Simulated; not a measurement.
# CdAg: the cost of one run

Method: DFT PBE, scalar-relativistic, plane waves, PAW.

## Step 1: The starting structure

The structure is hexagonal, space group P-6m2 (No. 187). The conventional cell has a = 4.809 Å, b = 4.809 Å, c = 14.000 Å, α = 90.00°, β = 90.00°, γ = 120.00°. Cd (site symmetry -6m2) has 3 Ag at 2.78 Å as nearest neighbours. Around Ag (site symmetry -6m2) lie 3 Cd at 2.78 Å.

Structure file:

```
CELL_PARAMETERS angstrom
4.80943 0.00000 0.00000
-2.40472 4.16509 0.00000
0.00000 0.00000 14.00000
ATOMIC_POSITIONS crystal
Cd 0.33333 0.66667 0.50000
Ag 0.00000 0.00000 0.50000
```

A structure generator made this guess: species swapped into a sheet modelled on a layer of AgBi, with Cd on the Ag sites and Ag on the Bi sites. Lengths come from tabulated atomic sizes and are only a guess.

It is a sheet, periodic along a and b, with vacuum along c; volumes and pressures of the box carry no meaning, and space groups named for it are those of the box.

## Step 2: The guess as it stands, on a coarse mesh

File input.yaml:

```yaml
crystal:
  lattice:
    - [4.80943345, 0.0, 0.0]
    - [-2.40471672, 4.16509167, 0.0]
    - [0.0, 0.0, 14.0]
  atoms:
    - { symbol: Cd, position: [0.33333333, 0.66666667, 0.5] }
    - { symbol: Ag, position: [0.0, 0.0, 0.5] }
  periodic: [true, true, false]
basis:
  ecutwfc: 420
kpoints:
  mp_grid: { grid: [6, 6, 1] }
hamiltonian:
  xc: pbe
scf:
  occupations: { method: gaussian, width: 0.1 }
  lower_state_search: "off"
output:
  forces: true
  stress: true
  eigenvalues: true
```

Launch:

```bash
$ dft run input.yaml --threads 1 --pin off --max-ram 2048MiB --backend cpu --events-out ev --progress --plain --runs-dir out
```

Q: Estimate wall time and peak memory on 1 thread of Arm Neoverse V1, shared host.

About 8.2 s, with a peak of 0.52 GiB.
